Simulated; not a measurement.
# MgCd3S4: one candidate of a structure search, part 2 of 2

Where does this trial cell of MgCd3S4 go when cell and atoms are let free?

DFT PBE, scalar-relativistic, plane waves, PAW. Earlier steps stand in the parts before.

## Step 4: Full relaxation

The end of the coarse run is made exact in the group found at a tolerance of 0.06 Å and reduced to its primitive cell.

input.yaml reads:

```yaml
crystal:
  lattice:
    - [5.452191382, 0.0, 0.0]
    - [0.0, 5.452191382, 0.0]
    - [0.0, 0.0, 5.452191382]
  atoms:
    - { symbol: Mg, position: [0.0, 0.0, 0.0] }
    - { symbol: Cd, position: [0.5, 0.0, 0.5] }
    - { symbol: Cd, position: [0.5, 0.5, 0.0] }
    - { symbol: Cd, position: [0.0, 0.5, 0.5] }
    - { symbol: S, position: [0.0, 0.5, 0.0] }
    - { symbol: S, position: [0.5, 0.5, 0.5] }
    - { symbol: S, position: [0.0, 0.0, 0.5] }
    - { symbol: S, position: [0.5, 0.0, 0.0] }
basis:
  ecutwfc: 420
kpoints:
  mp_grid: { grid: [8, 8, 8] }
hamiltonian:
  xc: pbe
scf:
  occupations: { method: gaussian, width: 0.01 }
output:
  forces: true
  stress: true
  eigenvalues: true
  write_density: true
  write_potential: true
  elf: true
  volumetric_format: npy
relax:
  adjacent_minimum: "off"
  f_tol: 0.01
  max_steps: 80
  cell: { stress_tol: 0.05 }
```

Command:

```
dft run input.yaml --threads 1 --pin off --max-ram 2560MiB --backend cpu --events-out ev --progress --plain --runs-dir out
```

The log of the run:

```text
Warning: RAYON_NUM_THREADS=1 ignored (pool sized by the plan → 1); use --threads N
Engine: dft, x86_64-unknown-linux-gnu
Pseudopotentials: kind: paw
Pseudopotential: Mg, paw, valence charge 10, recommended cutoff 420 eV (normal), Mg.paw
Pseudopotential: Cd, paw, valence charge 20, recommended cutoff 420 eV (normal), Cd.paw
Pseudopotential: S, paw, valence charge 6, recommended cutoff 420 eV (normal), S.paw
Functional definition: PBE
  parameter kappa = 0.804
  parameter beta = 0.06672455060314922
  exchange = pbe_x(kappa = kappa, mu = beta*pi^2/3)
  correlation = pbe_c(beta = beta)
Crystal: 8 atoms, lattice volume = 162.074 Å³
Basis set: ecut = 420 eV, 3191 PW (Γ), exchange–correlation on 80×80×80 points (8 copies of the dense FFT grid, shifted against one another)
Bands: 57, of which v1, the nominal top of the filled ones, is band 47 counted from 1 (46 counted from 0)
Symmetry: 48 space group operations
Space group: Pm-3m (ITA 221), of the structure as read, at distance tolerance 5.5e-5 Å
k-points: 35 of 512
Non-local potential: Mg, projectors of the file, l = 0: 3, l = 1: 2, l = 2: 1
Non-local potential: Cd, projectors of the file, l = 0: 3, l = 1: 2, l = 2: 2, l = 3: 1
Non-local potential: S, projectors of the file, l = 0: 2, l = 1: 2, l = 2: 2
PAW form: soft (Blöchl's): semilocal exchange-correlation on the pseudo side does not see the compensation charge
PAW one-centre angular grid: Mg, 110 points (default); XC on 64 Gauss nodes
PAW one-centre angular grid: Cd, 590 points (default); XC on 64 Gauss nodes
PAW one-centre angular grid: S, 110 points (default); XC on 64 Gauss nodes
Initial density: superposition of atomic densities (neutral atoms: chi_scale 0, normalization atom), corrected by the library's trained network
Initial wavefunctions: pseudopotential atomic-orbital guess
Functional: x = pbe(κ = 0.804, μ = 0.2195149727645171), c = pbe(β = 0.06672455060314922)
SCF iter   1: F=—  HF=-30301.271183 eV  |F-HF|=—  |Δ(HF+E_count)|=         —  Δρ=9.05e-4  dr2=2.40e-3  ethr=1.77e-3  ⟨swp⟩=7.7  Hψ=7627  notcnv=0
preconditioner: auto → Resta (q_TF=auto, 2.491 Å⁻¹)  ε∞=5.2  [insulator: Δε(μ)=0.251 eV  Ē_g=11.249 eV  σ=0.010 eV  W_gap=1.00  n_scr=32 (ndim 8)  ℏωp=23.0 eV  f_vac=0.001  D(μ)=0.00/eV (n_scr^D=0)  ε∞_Penn≈5.2]
SCF iter   2: F=—  HF=-30301.272335 eV  |F-HF|=—  |Δ(HF+E_count)|=   1.15e-3  Δρ=4.90e-4  dr2=8.50e-4  ethr=2.55e-6  ⟨swp⟩=2.1  Hψ=3570  notcnv=0  defer=176
SCF iter   3: F=—  HF=-30301.272332 eV  |F-HF|=—  |Δ(HF+E_count)|=   2.86e-6  Δρ=1.50e-4  dr2=8.10e-5  ethr=9.04e-7  ⟨swp⟩=2.0  Hψ=2864  notcnv=0  defer=176
SCF iter   4: F=—  HF=-30301.272613 eV  |F-HF|=—  |Δ(HF+E_count)|=   2.81e-4  Δρ=2.94e-5  dr2=1.45e-6  ethr=8.61e-8  ⟨swp⟩=2.0  Hψ=2840  notcnv=0  defer=176
SCF iter   5: F=—  HF=-30301.272614 eV  |F-HF|=—  |Δ(HF+E_count)|=   1.61e-6  Δρ=9.11e-6  dr2=1.36e-7  ethr=1.54e-9  ⟨swp⟩=2.0  Hψ=3009  notcnv=0  defer=176
SCF iter   6: F=-30301.272614 eV  HF=-30301.272614 eV  |F-HF|=3.94e-9  |Δ(HF+E_count)|=   3.62e-8  Δρ=4.46e-6  dr2=1.90e-8  ethr=1.06e-10  ⟨swp⟩=12.7  Hψ=12769  notcnv=0
SCF 1 converged in 6 iterations: F = -30301.272614 eV  dr2 = 1.90e-8
relax step   1: F+E_penalty+E_count = -30301.27261418 eV  Δ(F+E_penalty+E_count) = +0.000e0 eV  max|allowed force component| = 4.401e-28 eV/Å  Δτ_max = 0.0000 Å  P = -0.384 GPa  Ω = 162.074 Å³  (6 SCF iters, dr2 threshold 1.00e-7 eV, accepted)
Crystal: 8 atoms, lattice volume = 160.756 Å³
Basis set: ecut = 420 eV, 3119 PW (Γ), exchange–correlation on 80×80×80 points (8 copies of the dense FFT grid, shifted against one another)
Initial density: handed on by an earlier stage of this run
Initial wavefunctions: those handed on with the density
iter 1 solved again at ethr=2.04e-7 eV; its pass at ethr=3.10e-3 eV (dr2=1.91e-4 eV) is discarded
SCF iter   1: F=—  HF=-30301.273418 eV  |F-HF|=—  |Δ(HF+E_count)|=         —  Δρ=2.37e-4  dr2=1.37e-4  ethr=2.04e-7  ⟨swp⟩=3.2  Hψ=8168  notcnv=0  defer=1
preconditioner: auto → Resta (q_TF=auto, 2.495 Å⁻¹)  ε∞=5.2  [insulator: Δε(μ)=0.235 eV  Ē_g=11.294 eV  σ=0.010 eV  W_gap=1.00  n_scr=32 (ndim 8)  ℏωp=23.1 eV  f_vac=0.000  D(μ)=0.00/eV (n_scr^D=0)  ε∞_Penn≈5.2]
SCF iter   2: F=—  HF=-30301.273655 eV  |F-HF|=—  |Δ(HF+E_count)|=   2.37e-4  Δρ=1.35e-4  dr2=4.59e-5  ethr=1.45e-7  ⟨swp⟩=1.8  Hψ=2149  notcnv=0
SCF iter   3: F=—  HF=-30301.273647 eV  |F-HF|=—  |Δ(HF+E_count)|=   7.58e-6  Δρ=3.18e-5  dr2=3.08e-6  ethr=4.88e-8  ⟨swp⟩=2.0  Hψ=2973  notcnv=0
SCF iter   4: F=-30301.273648 eV  HF=-30301.273648 eV  |F-HF|=3.22e-8  |Δ(HF+E_count)|=   5.28e-7  Δρ=8.48e-6  dr2=8.07e-8  ethr=3.92e-10  ⟨swp⟩=8.3  Hψ=13852  notcnv=0
SCF 2 converged in 4 iterations: F = -30301.273648 eV  dr2 = 8.07e-8
relax step   2: F+E_penalty+E_count = -30301.27364754 eV  Δ(F+E_penalty+E_count) = -1.033e-3 eV  max|allowed force component| = 7.509e-29 eV/Å  Δτ_max = 0.0000 Å  P = +0.207 GPa  Ω = 160.756 Å³  energy of the carried Pulay correction = +2.866e-4 eV  (4 SCF iters, dr2 threshold 3.68e-7 eV, accepted)
Crystal: 8 atoms, lattice volume = 161.215 Å³
iter 1 solved again at ethr=2.13e-8 eV; its pass at ethr=3.10e-3 eV (dr2=2.00e-5 eV) is discarded
SCF iter   1: F=—  HF=-30301.273571 eV  |F-HF|=—  |Δ(HF+E_count)|=         —  Δρ=8.45e-5  dr2=1.61e-5  ethr=2.13e-8  ⟨swp⟩=2.9  Hψ=7971  notcnv=0
preconditioner: auto → Resta (q_TF=auto, 2.494 Å⁻¹)  ε∞=5.2  [insulator: Δε(μ)=0.230 eV  Ē_g=11.283 eV  σ=0.010 eV  W_gap=1.00  n_scr=32 (ndim 8)  ℏωp=23.0 eV  f_vac=0.000  D(μ)=0.00/eV (n_scr^D=0)  ε∞_Penn≈5.2]
SCF iter   2: F=—  HF=-30301.273841 eV  |F-HF|=—  |Δ(HF+E_count)|=   2.70e-4  Δρ=4.80e-5  dr2=5.51e-6  ethr=1.72e-8  ⟨swp⟩=2.0  Hψ=3129  notcnv=0
SCF iter   3: F=—  HF=-30301.273840 eV  |F-HF|=—  |Δ(HF+E_count)|=   1.09e-6  Δρ=1.05e-5  dr2=2.78e-7  ethr=5.86e-9  ⟨swp⟩=2.0  Hψ=3052  notcnv=0
SCF iter   4: F=-30301.273840 eV  HF=-30301.273840 eV  |F-HF|=5.23e-9  |Δ(HF+E_count)|=   6.48e-8  Δρ=4.10e-6  dr2=1.94e-8  ethr=1.14e-10  ⟨swp⟩=9.7  Hψ=12395  notcnv=0
SCF 3 converged in 4 iterations: F = -30301.273840 eV  dr2 = 1.94e-8
relax step   3: F+E_penalty+E_count = -30301.27383971 eV  Δ(F+E_penalty+E_count) = -1.922e-4 eV  max|allowed force component| = 5.285e-29 eV/Å  Δτ_max = 0.0000 Å  P = -0.002 GPa  Ω = 161.215 Å³  energy of the carried Pulay correction = +1.865e-4 eV  (4 SCF iters, dr2 threshold 1.07e-7 eV, accepted)
Initial wavefunctions: pseudopotential atomic-orbital guess (no wavefunctions were taken with the density)
iter 1 solved again at ethr=3.31e-8 eV; its pass at ethr=3.10e-3 eV (dr2=3.12e-5 eV) is discarded
SCF iter   1: F=—  HF=-30301.273365 eV  |F-HF|=—  |Δ(HF+E_count)|=         —  Δρ=9.79e-6  dr2=3.51e-8  ethr=3.31e-8  ⟨swp⟩=3.9  Hψ=13384  notcnv=0
preconditioner: auto → Resta (q_TF=auto, 2.494 Å⁻¹)  ε∞=5.2  [insulator: Δε(μ)=0.232 eV  Ē_g=11.283 eV  σ=0.010 eV  W_gap=1.00  n_scr=32 (ndim 8)  ℏωp=23.0 eV  f_vac=0.000  D(μ)=0.00/eV (n_scr^D=0)  ε∞_Penn≈5.2]
SCF iter   2: F=—  HF=-30301.273649 eV  |F-HF|=—  |Δ(HF+E_count)|=   2.84e-4  Δρ=5.39e-6  dr2=1.65e-8  ethr=3.74e-11  ⟨swp⟩=3.0  Hψ=4366  notcnv=0
SCF iter   3: F=—  HF=-30301.273649 eV  |F-HF|=—  |Δ(HF+E_count)|=   1.11e-8  Δρ=1.88e-6  dr2=2.65e-9  ethr=1.75e-11  ⟨swp⟩=3.0  Hψ=3572  notcnv=0
SCF iter   4: F=—  HF=-30301.273649 eV  |F-HF|=—  |Δ(HF+E_count)|=   2.20e-9  Δρ=4.01e-7  dr2=2.61e-10  ethr=2.82e-12  ⟨swp⟩=2.0  Hψ=2996  notcnv=0
SCF iter   5: F=-30301.273649 eV  HF=-30301.273649 eV  |F-HF|=0.00e0  |Δ(HF+E_count)|=  2.11e-10  Δρ=1.31e-7  dr2=2.24e-11  ethr=1.00e-12  ⟨swp⟩=6.1  Hψ=8503  notcnv=0
SCF 4 converged in 5 iterations: F = -30301.273649 eV  dr2 = 2.24e-11
relax step   4: F+E_penalty+E_count = -30301.27364862 eV  Δ(F+E_penalty+E_count) = +1.911e-4 eV  max|allowed force component| = 3.379e-29 eV/Å  Δτ_max = 0.0000 Å  P = -0.002 GPa  Ω = 161.215 Å³  stress off target by 1.57e-3 GPa  SCF on the basis re-selected at this cell (its energy is not comparable with the rows above)  (5 SCF iters)
basis re-selected at this cell: Δ(F+E_penalty+E_count) = +1.911e-4 eV, ΔP = +0.001 GPa vs the last step (what re-selecting the basis moved, of the pressure what is left beyond the Pulay correction that the steps carried, after the strain that the cell walked since its last selection, with what the two solves' SCF thresholds leave and, on support functions, any second-order correction that the steps lacked; it is no measure of the basis error at this ecutwfc). This SCF's stress stands 1.57e-3 GPa from its target on what of the cell is left free (relax.cell.stress_tol is 5.00e-2 GPa) and its largest allowed force component is 3.38e-29 eV/Å (relax.f_tol is 1.00e-2 eV/Å): within both
SCF converged after 5 iterations
Free energy (F): -30301.273649 eV
Harris-Foulkes:  -30301.273649 eV  (|F-HF|=0.00e0)
Internal energy: -30301.273649 eV  (E = F + TS)
E sigma→0 (E₀):  -30301.273649 eV
Fermi energy:    8.987106 eV
--- Per-component energies (eV) ---
  E_band       = -1689.946925
  E_kinetic    = 2017.828837
  E_local      = -12704.157511  (includes V_loc(G=0)·N_el)
  E_nonlocal   = 312.675788
  E_hartree    = 5705.428681
  E_xc         = -947.766567
  E_vxc        = -1052.332627  (∫ρ·V_xc dr)
  E_paw        = -14947.371881  (= ΣΔE_a)
  E_vpaw       = -1674.819242  (= ΣTr[D̂ρ^β])
  E_aug_tail   = 0.000050  (compensation charges beyond the density's cutoff)
  E_ewald      = -9737.911046
  E_smearing   = -0.000000  (= −TS)
  E_closure    = -0.000000  (closes the sum)
  Σ components = -30301.273649   (vs F -30301.273649, Δ=0.00e0)
--- Forces (eV/Å), atoms counted from 1 ---
  atom   1  Mg    -0.00000000     0.00000000     0.00000000
  atom   2  Cd    -0.00000000     0.00000000     0.00000000
  atom   3  Cd     0.00000000     0.00000000     0.00000000
  atom   4  Cd    -0.00000000     0.00000000     0.00000000
  atom   5  S     -0.00000000    -0.00000000     0.00000000
  atom   6  S     -0.00000000     0.00000000     0.00000000
  atom   7  S      0.00000000     0.00000000     0.00000000
  atom   8  S      0.00000000     0.00000000     0.00000000
  max |Σ_I F_I| component: 6.63e-29 eV/Å
--- Stress (GPa, compression-positive) ---
       -0.001566      -0.000000       0.000000
       -0.000000      -0.001566       0.000000
        0.000000       0.000000      -0.001566
  P = ⅓ Tr σ = -0.0016 GPa (-0.016 kbar)
--- Band table (eV; the first three rows and the last of 35) ---
  k-point 0: bands = ["-92.7545", "-92.7545", "-92.7545", "-66.7621", "-53.8312", "-53.8312", "-53.8312", "-53.8306", "-53.8306", "-53.8306", "-53.8300", "-53.8300", "-53.8300", "-33.5153", "-33.5153", "-33.5153", "-3.9731", "-3.0963", "-2.9155", "-2.9155", "1.0951", "1.0951", "1.0951", "1.2403", "1.2403", "1.3107", "1.3110", "1.3110", "1.3110", "1.4809", "1.4809", "1.4809", "1.8701", "1.8701", "2.2062", "4.5661", "4.5661", "4.5661", "6.6691", "6.6691", "6.6691", "6.7308", "6.7308", "6.7308", "8.1112", "8.1112", "8.1112", "9.1028", "9.1028", "9.6381", "10.8532", "14.2937", "14.2937", "14.2937", "17.6095", "17.6095", "17.6095"]
  k-point 1: bands = ["-92.7545", "-92.7545", "-92.7545", "-66.7621", "-53.8312", "-53.8312", "-53.8312", "-53.8306", "-53.8306", "-53.8306", "-53.8301", "-53.8301", "-53.8301", "-33.5153", "-33.5153", "-33.5153", "-3.9282", "-3.0884", "-2.9335", "-2.8912", "1.0977", "1.1031", "1.1031", "1.2083", "1.2386", "1.2885", "1.3062", "1.3062", "1.3085", "1.4593", "1.4593", "1.4809", "1.7610", "1.8247", "2.1271", "4.6417", "4.6417", "4.7640", "6.4969", "6.5958", "6.5967", "6.5967", "6.7630", "6.7630", "7.7514", "8.0598", "8.0598", "9.3696", "9.5262", "10.0999", "11.1479", "14.3482", "14.4490", "14.4490", "17.2686", "17.5688", "17.5688"]
  k-point 2: bands = ["-92.7545", "-92.7545", "-92.7545", "-66.7621", "-53.8311", "-53.8311", "-53.8311", "-53.8306", "-53.8306", "-53.8306", "-53.8302", "-53.8301", "-53.8301", "-33.5153", "-33.5153", "-33.5153", "-3.8014", "-3.0990", "-2.9649", "-2.8302", "1.1042", "1.1272", "1.1272", "1.1276", "1.1971", "1.2548", "1.2941", "1.2941", "1.3022", "1.4043", "1.4043", "1.4634", "1.4810", "1.7319", "2.0497", "4.8552", "4.8552", "5.1851", "6.2116", "6.3429", "6.3429", "6.3438", "6.9127", "6.9127", "7.1496", "7.9133", "7.9133", "10.0636", "10.5120", "11.0185", "11.8758", "14.5069", "14.8846", "14.8846", "16.6391", "16.7610", "17.5302"]
  k-point 34: bands = ["-92.7545", "-92.7545", "-92.7545", "-66.7621", "-53.8315", "-53.8312", "-53.8312", "-53.8312", "-53.8302", "-53.8302", "-53.8302", "-53.8301", "-53.8301", "-33.5153", "-33.5153", "-33.5153", "-2.8841", "-2.8235", "-2.8235", "-2.8235", "0.8763", "0.8763", "0.8763", "0.8841", "0.8841", "0.8841", "0.9770", "1.0983", "1.0983", "1.0983", "1.3326", "1.3326", "1.4120", "1.4120", "1.4120", "3.7703", "3.7703", "3.7703", "4.6171", "7.8844", "7.8844", "8.7915", "8.7915", "8.7915", "8.8712", "8.8712", "8.8712", "12.3365", "12.4187", "12.4187", "12.4187", "14.7110", "14.7110", "14.7493", "14.7493", "14.7493", "14.8651"]
--- Relaxed structure (3 steps of the walk, 3 accepted, 1 SCFs on fresh bases) ---
  F+E_penalty+E_count = -30301.27364862 eV   max|allowed force component| = 3.379e-29 eV/Å   (the final SCF, on the basis selected at the relaxed cell)
  cell:  # Å, volume = 161.2155 Å³
    - [5.442547882899484, 2.1827206036388674e-33, 1.2839532962581572e-34]
    - [2.1827206036388674e-33, 5.442547882899484, -3.209883240645393e-35]
    - [1.2839532962581572e-34, -3.209883240645393e-35, 5.442547882899484]
  atoms:
    - { symbol: Mg, position: [-1.4129584304864805e-34, -3.2380297364282594e-35, -2.3549307174007642e-35] }
    - { symbol: Cd, position: [0.5, 5.004227774443626e-35, 0.5] }
    - { symbol: Cd, position: [0.5, 0.5, 2.3549307173697083e-35] }
    - { symbol: Cd, position: [1.919550214376404e-45, 0.5, 0.5] }
    - { symbol: S, position: [1.4129584304290261e-34, 0.5, 2.3549307173954096e-35] }
    - { symbol: S, position: [0.5, 0.5, 0.5] }
    - { symbol: S, position: [4.70986143471077e-35, 2.9436633967315453e-36, 0.5] }
    - { symbol: S, position: [0.5, -3.2380297364255866e-35, 1.6063315907654096e-47] }
```

It took 2.5 min on 1 thread of AMD EPYC (Zen 3), shared host; peak memory 0.58 GiB.

Relaxation path:

| step | E - E(step 1) (eV/cell) | largest force component (eV/Å) | pressure (GPa) | volume (Å³) |
| --- | --- | --- | --- | --- |
| 1 | 0.0000 | 0.0000 | -0.38 | 162.07 |
| 2 | -0.0010 | 0.0000 | 0.21 | 160.76 |
| 3 | -0.0012 | 0.0000 | 0.00 | 161.22 |
| 4 | -0.0010 | 0.0000 | 0.00 | 161.22 |

Step 1 is the start. Step 4 repeats the geometry before it on a plane-wave basis chosen anew for that cell, so its energy need not be comparable with the rows above.

|  | before | after | change |
| --- | --- | --- | --- |
| a (Å) | 5.452 | 5.443 | -0.2 % |
| b (Å) | 5.452 | 5.443 | -0.2 % |
| c (Å) | 5.452 | 5.443 | -0.2 % |
| volume (Å³/atom) | 20.26 | 20.15 | -0.5 % |
| shortest distance (Å) | 2.726 | 2.721 | -0.2 % |
| space group (0.01 Å) | Pm-3m | Pm-3m | same |

The run keeps the 48 symmetry operations of the start, so it could not have lowered the symmetry.

Density in a lattice plane of the grid's cell (edges 5.44 and 5.44 Å, at 0.000 of the third edge), which holds Mg and Cd and S.

Ten even steps from '0' (-0.03 e/Å³) to '9' (31.44 e/Å³):
```
531000000000000000000013
100000000000000000000000
000000000000000000000000
000000000000000000000000
000000000000000000000000
000000000000000000000000
000000000000000000000000
000000000012221000000000
000000000024642000000000
000000000136863100000000
000000000024642000000000
000000000012221000000000
000000000000000000000000
000000000000000000000000
000000000000000000000000
000000000000000000000000
000000000000000000000000
100000000000000000000000
531000000000000000000013
962000000000000000000026
```
Columns run along the first of these edges and rows up along the second, over one cell in 24 and 20 even steps from the bottom left corner. Atoms in the plane (fractional): Mg at (1.00, 1.00), Cd at (0.50, 0.50), S at (0.00, 0.50), S at (0.50, 0.00).

ELF in the same plane.

Values, 12 rows by 12 columns:
```
0.41 0.30 0.05 0.64 0.85 0.79 0.50 0.79 0.85 0.64 0.05 0.30
0.06 0.05 0.08 0.26 0.64 0.80 0.84 0.80 0.64 0.26 0.08 0.05
0.75 0.64 0.26 0.08 0.16 0.25 0.27 0.25 0.16 0.08 0.26 0.64
0.89 0.85 0.64 0.16 0.12 0.21 0.28 0.21 0.12 0.16 0.64 0.85
0.53 0.79 0.80 0.25 0.21 0.48 0.64 0.48 0.21 0.25 0.80 0.79
0.03 0.50 0.84 0.27 0.28 0.64 0.92 0.64 0.28 0.27 0.84 0.50
0.53 0.79 0.80 0.25 0.21 0.48 0.64 0.48 0.21 0.25 0.80 0.79
0.89 0.85 0.64 0.16 0.12 0.21 0.28 0.21 0.12 0.16 0.64 0.85
0.75 0.64 0.26 0.08 0.16 0.25 0.27 0.25 0.16 0.08 0.26 0.64
0.06 0.05 0.08 0.26 0.64 0.80 0.84 0.80 0.64 0.26 0.08 0.05
0.41 0.30 0.05 0.64 0.85 0.79 0.50 0.79 0.85 0.64 0.05 0.30
0.19 0.41 0.06 0.75 0.89 0.53 0.03 0.53 0.89 0.75 0.06 0.41
```
Columns run along the first of these edges and rows up along the second, over one cell in 12 and 12 even steps from the bottom left corner. Atoms in the plane (fractional): Mg at (1.00, 1.00), Cd at (0.50, 0.50), S at (0.00, 0.50), S at (0.50, 0.00).

Both are smooth fields of the valence electrons: close to the nuclei they are not physical.

The highest ELF values outside the cores: 0.89 on the S–Mg line, 1.0 Å from S; 0.86 in the shell around S, 0.8 Å from S.

## Step 5: Changing settings: n_extra_bands 32

input.yaml reads:

```yaml
crystal:
  lattice:
    - [5.4425478829, 0.0, 0.0]
    - [0.0, 5.4425478829, 0.0]
    - [0.0, 0.0, 5.4425478829]
  atoms:
    - { symbol: Mg, position: [0.0, 0.0, 0.0] }
    - { symbol: Cd, position: [0.5, 0.0, 0.5] }
    - { symbol: Cd, position: [0.5, 0.5, 0.0] }
    - { symbol: Cd, position: [0.0, 0.5, 0.5] }
    - { symbol: S, position: [0.0, 0.5, 0.0] }
    - { symbol: S, position: [0.5, 0.5, 0.5] }
    - { symbol: S, position: [0.0, 0.0, 0.5] }
    - { symbol: S, position: [0.5, 0.0, 0.0] }
basis:
  ecutwfc: 420
kpoints:
  mp_grid: { grid: [8, 8, 8] }
hamiltonian:
  xc: pbe
scf:
  occupations: { method: gaussian, width: 0.01 }
  n_extra_bands: 32
output:
  forces: true
  eigenvalues: true
  stress: true
```

Command:

```
dft run input.yaml --threads 1 --pin off --max-ram 2560MiB --backend cpu --events-out ev --progress --plain --runs-dir out
```

The log of the run, shortened:

```text
Warning: RAYON_NUM_THREADS=1 ignored (pool sized by the plan → 1); use --threads N
scf.n_extra_bands = 32 over 47 filled bands (N_el = 94.0): the run solves 79 bands
[...]
[... 5 set-up lines as earlier in the session ...]
[...]
Crystal: 8 atoms, lattice volume = 161.215 Å³
Basis set: ecut = 420 eV, 3119 PW (Γ), exchange–correlation on 80×80×80 points (8 copies of the dense FFT grid, shifted against one another)
Bands: 79, of which v1, the nominal top of the filled ones, is band 47 counted from 1 (46 counted from 0)
[... 1 set-up line as earlier in the session ...]
Space group: Pm-3m (ITA 221), of the structure as read, at distance tolerance 5.4e-5 Å
[...]
SCF iter   6: F=-30301.273649 eV  HF=-30301.273649 eV  |F-HF|=4.36e-9  |Δ(HF+E_count)|=   1.45e-8  Δρ=3.39e-6  dr2=1.65e-8  ethr=1.06e-10  ⟨swp⟩=12.1  Hψ=15374  notcnv=0
[...]
SCF converged after 6 iterations
Free energy (F): -30301.273649 eV
[...]
E sigma→0 (E₀):  -30301.273649 eV
Fermi energy:    8.987125 eV
[...]
--- Forces (eV/Å), atoms counted from 1 ---
  atom   1  Mg    -0.00000000     0.00000000    -0.00000000
  atom   2  Cd    -0.00000000    -0.00000000     0.00000000
  atom   3  Cd     0.00000000     0.00000000     0.00000000
  atom   4  Cd     0.00000000    -0.00000000     0.00000000
  atom   5  S     -0.00000000     0.00000000     0.00000000
  atom   6  S      0.00000000    -0.00000000    -0.00000000
  atom   7  S     -0.00000000     0.00000000     0.00000000
  atom   8  S     -0.00000000    -0.00000000    -0.00000000
[...]
--- Stress (GPa, compression-positive) ---
       -0.001628       0.000000       0.000000
       -0.000000      -0.001628       0.000000
        0.000000       0.000000      -0.001628
  P = ⅓ Tr σ = -0.0016 GPa (-0.016 kbar)
--- Band table (eV; the first three rows and the last of 35) ---
[...]
```

It took 39 s on 1 thread of AMD EPYC (Zen 3), shared host; peak memory 0.63 GiB.

| run | ending | energy change | pressure (GPa) | gap (eV) | force (eV/Å) | cycles | time |
| --- | --- | --- | --- | --- | --- | --- | --- |
| step 4 | converged | 0 | 0.0 | 0.23 | 0.00 | - | 2.5 min |
| variant | converged | 0.0 meV/atom | 0.0 | 0.23 | 0.00 | 6 | 39 s |

With the changed band count the energy agrees within 0.5 meV/atom.

## Step 6: What came out

This closing draws on all 2 parts. Changes of volume or cell count from the first structure of part 1.

| quantity | value |
| --- | --- |
| symmetry at the end (tolerance 0.02 Å) | space group Pm-3m (No. 221) |
| conventional cell | a = 5.443 Å, b = 5.443 Å, c = 5.443 Å, α = 90.00°, β = 90.00°, γ = 90.00° |
| volume | 20.15 Å³/atom |
| energy over the elements | -0.73 eV/atom |
| gap on the mesh | 0.23 eV |

What this shows: The space group Pm-3m (No. 221) is kept, and the volume per atom shrinks by 12.1 % from the first guess. A negative formation energy is needed for stability but isn't enough; other structures and compounds were not set against it here. No finished test with a distortion of lower symmetry is shown, so the end may be a saddle point.
